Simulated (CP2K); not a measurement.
# A workflow on SnH2SF2 (SMILES [F][SnH]([F])[SH])

Wanted: a structure relaxation (MNDO), then molecular dynamics (MNDO) of SnH2SF2. 

The results are computed with CP2K 2026.2.

4 further runs of the same task are left out: 2 that didn't finish, 2 set aside as unsound or not needed.

## Step 1: The structure to begin with

The species is SnH2SF2 (6 atoms), meant as a singlet with charge 0. SMILES: `[F][SnH]([F])[SH]`. The shape comes from GFN2-xTB, which is rough for such elements, and wasn't checked as a minimum. This is one conformer, not always the lowest. The run starts from this shape.

Bond lengths: F1–Sn2 1.962 Å, Sn2–F3 1.974 Å, Sn2–S4 2.384 Å, Sn2–H5 1.723 Å, S4–H6 1.332 Å. Angles: F1–Sn2–F3 104.8°, F1–Sn2–S4 107.9°, F3–Sn2–S4 101.9°, F1–Sn2–H5 102.6°, F3–Sn2–H5 103.9°, S4–Sn2–H5 133.0°, Sn2–S4–H6 91.5°.

## Step 2: A structure relaxation at MNDO (run 1)

Input file molecule.xyz:

```xyz
6

F      0.779390    -1.574730     1.320760
Sn     0.448760     0.070960     0.304170
F      0.809660    -0.417130    -1.574320
S     -1.903820     0.452290     0.269910
H      1.791870     1.057530     0.740970
H     -1.925870     0.411080    -1.061480
```

Input file gas.inp:

```
&FORCE_EVAL
 METHOD QS
 &DFT
  &QS
   METHOD MNDO
   EPS_DEFAULT 1.0E-10
   &SE
    &COULOMB
     CUTOFF [angstrom] 50
     RC_RANGE [angstrom] 0
    &END COULOMB
    &EXCHANGE
     CUTOFF [angstrom] 50
     RC_RANGE [angstrom] 0
    &END EXCHANGE
   &END SE
  &END QS
  &POISSON
   PERIODIC NONE
   POISSON_SOLVER ANALYTIC
  &END POISSON
  &SCF
   SCF_GUESS ATOMIC
   EPS_SCF 1.0E-06
   MAX_SCF 100
   &DIAGONALIZATION
    ALGORITHM STANDARD
   &END DIAGONALIZATION
   &MIXING
    METHOD DIRECT_P_MIXING
    ALPHA 0.4
   &END MIXING
  &END SCF
  &PRINT
   &MOMENTS
    PERIODIC F
    REFERENCE COM
    MAX_MOMENT 1
   &END MOMENTS
   &MULLIKEN OFF
   &END MULLIKEN
   &HIRSHFELD OFF
   &END HIRSHFELD
  &END PRINT
 &END DFT
 &SUBSYS
  ! box in angstrom
  &CELL
   ABC 11.7 10.6 10.9
   PERIODIC NONE
  &END CELL
  &TOPOLOGY
   COORD_FILE_NAME molecule.xyz
   COORD_FILE_FORMAT XYZ
   &CENTER_COORDINATES
   &END CENTER_COORDINATES
  &END TOPOLOGY
 &END SUBSYS
&END FORCE_EVAL

&MOTION
 &GEO_OPT
  OPTIMIZER BFGS
  MAX_ITER 100
  MAX_FORCE 4.5E-04
  RMS_FORCE 3.0E-04
 &END GEO_OPT
 ! extra output
 &PRINT
  &TRAJECTORY
   &EACH
    GEO_OPT 1
   &END EACH
  &END TRAJECTORY
  &FORCES ON
   &EACH
    GEO_OPT 1
   &END EACH
  &END FORCES
  &RESTART OFF
  &END RESTART
  &RESTART_HISTORY OFF
  &END RESTART_HISTORY
 &END PRINT
&END MOTION

&GLOBAL
 PROJECT_NAME gas
 RUN_TYPE GEO_OPT
 PRINT_LEVEL LOW
&END GLOBAL
```

Started as:

```bash
$ OMP_NUM_THREADS=1 cp2k.psmp gas.inp > gas.out
```

Output:

```text
CP2K| version string:                                       CP2K version 2026.2
 CP2K| Input file name                                                   gas.inp

 GLOBAL| Basis set file name                                           BASIS_SET
 GLOBAL| Potential file name                                           POTENTIAL
 GLOBAL| Coordinate file name                                       molecule.xyz
 GLOBAL| Method name                                                        CP2K
 GLOBAL| Project name                                                        gas
 GLOBAL| Run type                                                        GEO_OPT
 GLOBAL| FFT library                                                       FFTW3
 GLOBAL| Diagonalization library                                       ScaLAPACK
 GLOBAL| Global print level                                                  LOW
 GLOBAL| Total number of message passing processes                             1
 GLOBAL| Number of threads for this process                                    1
 GLOBAL| CPU model name                                                  UNKNOWN

 GENERATE|  Preliminary Number of Bonds generated:                             0
 GENERATE|  Achieved consistency in connectivity generation.

                                   2008 - 2015

 SEMIEMPIRICAL|                             Coulomb Integral cutoff/taper values
 SEMIEMPIRICAL| Cutoff [a.u.]                                             94.486
 SEMIEMPIRICAL| Taper  [a.u.]                                             94.486
 SEMIEMPIRICAL| Range  [a.u.]                                              0.000

 SEMIEMPIRICAL|                            Exchange Integral cutoff/taper values
 SEMIEMPIRICAL| Cutoff [a.u.]                                             94.486
 SEMIEMPIRICAL| Taper  [a.u.]                                             94.486
 SEMIEMPIRICAL| Range  [a.u.]                                              0.000

 TOTAL NUMBERS AND MAXIMUM NUMBERS

  Total number of            - Atomic kinds:                                   4
                             - Atoms:                                          6
                             - Shell sets:                                    10
                             - Shells:                                        10
                             - Primitive Cartesian functions:                 60
                             - Cartesian basis functions:                     18
                             - Spherical basis functions:                     18

  Maximum angular momentum of the orbital basis functions:                     1

 SCF PARAMETERS         Density guess:                                    ATOMIC
                        --------------------------------------------------------
                        max_scf:                                             100
                        max_scf_history:                                       0
                        max_diis:                                              4
                        --------------------------------------------------------
                        eps_scf:                                        1.00E-06
                        eps_scf_history:                                0.00E+00
                        eps_diis:                                       1.00E-01
                        eps_eigval:                                     1.00E-05
                        --------------------------------------------------------
                        level_shift [a.u.]:                             0.000000
                        --------------------------------------------------------
                        Mixing method:                           DIRECT_P_MIXING
                        --------------------------------------------------------
                        No outer SCF

 BFGS| Use rational function optimization for step estimation:                NO
 BFGS| Use model Hessian for initial guess:                                  YES
 BFGS| Restart Hessian:                                                       NO
 BFGS| Trust radius:                                                       0.472

 *******************************************************************************
 ***                     STARTING GEOMETRY OPTIMIZATION                      ***
 ***                                   BFGS                                  ***
 *******************************************************************************

 Extrapolation method: initial_guess

 Number of electrons:                                                         26
 Number of occupied orbitals:                                                 13
 Number of molecular orbitals:                                                13

 Number of orbital functions:                                                 18
 Number of independent orbital functions:                                     18

 SCF WAVEFUNCTION OPTIMIZATION

[... 35 lines left out ...]
 SE_DIPOLE| Moment [a.u.]           0.44034589      -1.42974740      -0.17419684
[... 66 lines left out ...]
 OPT| Total energy [hartree]                                      -48.1562145651
[... 67 lines left out ...]
  Heat of formation [kcal/mol]:                               -64.25973595837677
[... 33 lines left out ...]
 OPT| Convergence limit for RMS gradient                            0.0003000000
[... 68 lines left out ...]
 OPT| Maximum step size is converged                                          NO
[... 58 lines left out ...]
 SE_DIPOLE| Moment [a.u.]           0.40565898      -1.41250809      -0.10037832
[... 50 lines left out ...]
  Step     Update method      Time    Convergence         Total energy    Change
[... 53 lines left out ...]
 OPT| RMS step size is converged                                              NO
[... 57 lines left out ...]
 SE_DIPOLE| Derivative [a.u.]       0.00000000       0.00000000       0.00000000
[... 68 lines left out ...]
  Total energy [eV]:                                        -1310.53776898268211
[... 33 lines left out ...]
 OPT| Maximum gradient is converged                                           NO
[... 69 lines left out ...]
 OPT| Convergence limit for maximum step size                       0.0030000000
[... 56 lines left out ...]
 SE_DIPOLE| Dipole type                                             non-periodic
[... 32 lines left out ...]
 OPT| RMS gradient is converged                                               NO
[... 67 lines left out ...]
 OPT| Convergence limit for RMS step size                           0.0015000000
[... 54 lines left out ...]
 SE_DIPOLE| Moment [Debye]          1.21386746      -3.25995875      -0.17696569
[... 63 lines left out ...]
  *** SCF run converged in    11 steps ***
[... 39 lines left out ...]
 OPT| Convergence limit for maximum gradient                        0.0004500000
[... 61 lines left out ...]
 OPT| Total energy [hartree]                                      -48.1618689994
[... 65 lines left out ...]
  Heat of formation [kcal/mol]:                               -66.09995315674422
[... 33 lines left out ...]
 OPT| Convergence limit for RMS gradient                            0.0003000000
[... 68 lines left out ...]
 OPT| Maximum step size is converged                                          NO
[... 62 lines left out ...]
 SE_DIPOLE| Moment [a.u.]           0.41749599      -1.23226774      -0.16238736
[... 50 lines left out ...]
  Step     Update method      Time    Convergence         Total energy    Change
[... 54 lines left out ...]
 OPT| RMS step size is converged                                              NO
[... 58 lines left out ...]
 SE_DIPOLE| Derivative [a.u.]       0.00000000       0.00000000       0.00000000
[... 70 lines left out ...]
  Total energy [eV]:                                        -1310.56153120399063
[... 33 lines left out ...]
 OPT| Maximum gradient is converged                                           NO
[... 71 lines left out ...]
 OPT| Convergence limit for maximum step size                       0.0030000000
[... 58 lines left out ...]
 SE_DIPOLE| Dipole type                                             non-periodic
[... 32 lines left out ...]
 OPT| RMS gradient is converged                                               NO
[... 73 lines left out ...]
 OPT| Convergence limit for RMS step size                           0.0015000000
[... 58 lines left out ...]
 SE_DIPOLE| Moment [Debye]          1.11396084      -2.79257521      -0.81903209
[... 64 lines left out ...]
  *** SCF run converged in    12 steps ***
[... 39 lines left out ...]
 OPT| Convergence limit for maximum gradient                        0.0004500000
[... 61 lines left out ...]
 OPT| Total energy [hartree]                                      -48.1625660890
[... 68 lines left out ...]
  Heat of formation [kcal/mol]:                               -66.56814920842615
[... 33 lines left out ...]
 OPT| Convergence limit for RMS gradient                            0.0003000000
[... 67 lines left out ...]
 OPT| Maximum step size is converged                                          NO
[... 59 lines left out ...]
 SE_DIPOLE| Moment [a.u.]           0.45321586      -1.05343653      -0.41152443
[... 50 lines left out ...]
  Step     Update method      Time    Convergence         Total energy    Change
[... 54 lines left out ...]
 OPT| RMS step size is converged                                              NO
[... 56 lines left out ...]
 SE_DIPOLE| Derivative [a.u.]       0.00000000       0.00000000       0.00000000
[... 68 lines left out ...]
  Total energy [eV]:                                        -1310.57156112917301
[... 1 line left out ...]
  Atomic reference energy [eV]:                              1307.68387885989546
  Heat of formation [kcal/mol]:                               -66.59154037003775

 SE_DIPOLE| Dipole type                                             non-periodic
 SE_DIPOLE| Moment [a.u.]           0.45863501      -1.03416051      -0.43708578
 SE_DIPOLE| Moment [Debye]          1.16573381      -2.62857357      -1.11096112
 SE_DIPOLE| Derivative [a.u.]       0.00000000       0.00000000       0.00000000

 ENERGY| Total FORCE_EVAL ( QS ) energy [hartree]            -48.162620763346652

 OPT| **************************************************************************
 OPT| Step number                                                             31
 OPT| Optimization method                                                   BFGS
 OPT| Total energy [hartree]                                      -48.1626207633
 OPT| Effective energy change [hartree]                            -0.0000005607
 OPT| Predicted energy change [hartree]                            -0.0000003879
 OPT| Scaling factor                                                0.0000000000
 OPT| Step size                                                     0.0009608561
 OPT| Trust radius                                                  0.4724315332
 OPT| Decrease in energy                                                     YES
 OPT| Used time [s]                                                        0.014
 OPT|
 OPT| Maximum step size                                             0.0009608561
 OPT| Convergence limit for maximum step size                       0.0030000000
 OPT| Maximum step size is converged                                         YES
 OPT|
 OPT| RMS step size                                                 0.0004124611
 OPT| Convergence limit for RMS step size                           0.0015000000
 OPT| RMS step size is converged                                             YES
 OPT|
 OPT| Maximum gradient                                              0.0001934085
 OPT| Convergence limit for maximum gradient                        0.0004500000
 OPT| Maximum gradient is converged                                          YES
 OPT|
 OPT| RMS gradient                                                  0.0000847843
 OPT| Convergence limit for RMS gradient                            0.0003000000
 OPT| RMS gradient is converged                                              YES
 OPT| **************************************************************************
 OPT| Estimated peak process memory after this step [MiB]                    139

 *******************************************************************************
 ***                    GEOMETRY OPTIMIZATION COMPLETED                      ***
 *******************************************************************************

 write_final_structure: Optimization converged, writing XYZ file gladly:
  gas-FINAL-1_31.xyz

 write_final_structure: Optimization converged, writing CIF file gladly:
  gas-FINAL-1_31.cif

 write_final_structure: Done!

                    Reevaluating energy at the minimum

 Extrapolation method: ASPC

 Number of electrons:                                                         26
 Number of occupied orbitals:                                                 13
 Number of molecular orbitals:                                                13

 Number of orbital functions:                                                 18
 Number of independent orbital functions:                                     18

 SCF WAVEFUNCTION OPTIMIZATION

  Step     Update method      Time    Convergence         Total energy    Change
  ------------------------------------------------------------------------------
     1 P_Mix/Diag. 0.40E+00    0.0     0.00722227       -48.1624527331 -4.82E+01
     2 P_Mix/Diag. 0.40E+00    0.0     0.00606492       -48.1624941272 -4.14E-05
     3 DIIS/Diag.  0.68E-03    0.0     0.01039343       -48.1625275564 -3.34E-05
     4 DIIS/Diag.  0.46E-03    0.0     0.00126359       -48.1626185741 -9.10E-05
     5 DIIS/Diag.  0.68E-03    0.0     0.00082659       -48.1626160084  2.57E-06
     6 DIIS/Diag.  0.54E-03    0.0     0.00311688       -48.1626177785 -1.77E-06
     7 DIIS/Diag.  0.34E-04    0.0     0.00038253       -48.1626207365 -2.96E-06
     8 DIIS/Diag.  0.35E-05    0.0     0.00003227       -48.1626207629 -2.64E-08
     9 DIIS/Diag.  0.11E-05    0.0     0.00000808       -48.1626207633 -3.68E-10
    10 DIIS/Diag.  0.27E-06    0.0     0.00000061       -48.1626207633 -4.48E-11

  *** SCF run converged in    10 steps ***

  Core-core repulsion energy [eV]:                           1337.75308595033584
  Core Hamiltonian energy [eV]:                             -2219.28508041617715
  Two-electron integral energy [eV]:                         -858.07913332655755
  Electronic energy [eV]:                                   -2648.32464707945610

  Total energy [eV]:                                        -1310.57156112912003

  Atomic reference energy [eV]:                              1307.68387885989546
  Heat of formation [kcal/mol]:                               -66.59154036881607

 SE_DIPOLE| Dipole type                                             non-periodic
 SE_DIPOLE| Moment [a.u.]           0.45863543      -1.03416053      -0.43708615
 SE_DIPOLE| Moment [Debye]          1.16573488      -2.62857363      -1.11096207
 SE_DIPOLE| Derivative [a.u.]       0.00000000       0.00000000       0.00000000

 ENERGY| Total FORCE_EVAL ( QS ) energy [hartree]            -48.162620763344663

 MEMORY| Estimated peak process memory [MiB]                                 139

 -------------------------------------------------------------------------------
 -                                                                             -
 -                                T I M I N G                                  -
 -                                                                             -
 -------------------------------------------------------------------------------
 SUBROUTINE                       CALLS  ASD         SELF TIME        TOTAL TIME
                                MAXIMUM       AVERAGE  MAXIMUM  AVERAGE  MAXIMUM
 CP2K                                 1  1.0    0.002    0.002    0.570    0.570
 cp_geo_opt                           1  2.0    0.000    0.000    0.563    0.563
 geoopt_bfgs                          1  3.0    0.005    0.005    0.563    0.563
 cp_eval_at                          33  4.0    0.004    0.004    0.544    0.544
 qs_forces                           32  5.0    0.002    0.002    0.527    0.527
 qs_energies                         33  6.0    0.001    0.001    0.504    0.504
 scf_env_do_scf                      33  7.0    0.001    0.001    0.454    0.454
 scf_env_do_scf_inner_loop          421  8.0    0.018    0.018    0.453    0.453
 qs_scf_new_mos                     421  9.0    0.003    0.003    0.302    0.302
 calculate_dm_sparse                453 10.0    0.001    0.001    0.185    0.185
 cp_dbcsr_plus_fm_fm_t              453 11.0    0.003    0.003    0.184    0.184
 dbcsr_multiply_generic             453 12.0    0.011    0.011    0.147    0.147
 rebuild_ks_matrix                  453  9.8    0.001    0.001    0.112    0.112
 build_se_fock_matrix               453 10.8    0.003    0.003    0.111    0.111
 qs_ks_update_qs_env                421  9.0    0.001    0.001    0.105    0.105
 -------------------------------------------------------------------------------

 -------------------------------------------------------------------------------
```

Run time: 0.8 s. Hardware: 1 thread of Arm Neoverse V1, shared host.

The path in brief:

| step | energy from the first frame kept (eV) | largest force (eV/Å) |
| --- | --- | --- |
| 1 | 0.0000 | 1.1769 |
| 3 | -0.0967 | 0.2301 |
| 5 | -0.1376 | 0.1000 |
| 7 | -0.1405 | 0.0780 |
| 9 | -0.1424 | 0.0501 |
| 11 | -0.1464 | 0.1961 |
| 13 | -0.1539 | 0.2431 |
| 15 | -0.1528 | 0.6932 |
| 17 | -0.1607 | 0.0812 |
| 19 | -0.1643 | 0.1377 |
| 21 | -0.1686 | 0.3296 |
| 23 | -0.1712 | 0.0456 |
| 25 | -0.1728 | 0.0240 |
| 27 | -0.1734 | 0.2247 |
| 29 | -0.1742 | 0.0117 |
| 31 | -0.1743 | 0.0129 |
| 32 | -0.1743 | 0.0129 |

After the run. Bond lengths: F1–Sn2 1.898 Å, Sn2–F3 1.898 Å, Sn2–S4 2.290 Å, Sn2–H5 1.600 Å, S4–H6 1.300 Å. Angles: F1–Sn2–F3 97.4°, F1–Sn2–S4 109.3°, F3–Sn2–S4 109.5°, F1–Sn2–H5 109.0°, F3–Sn2–H5 108.9°, S4–Sn2–H5 120.3°, Sn2–S4–H6 102.0°.

[end of part 1 of 2]
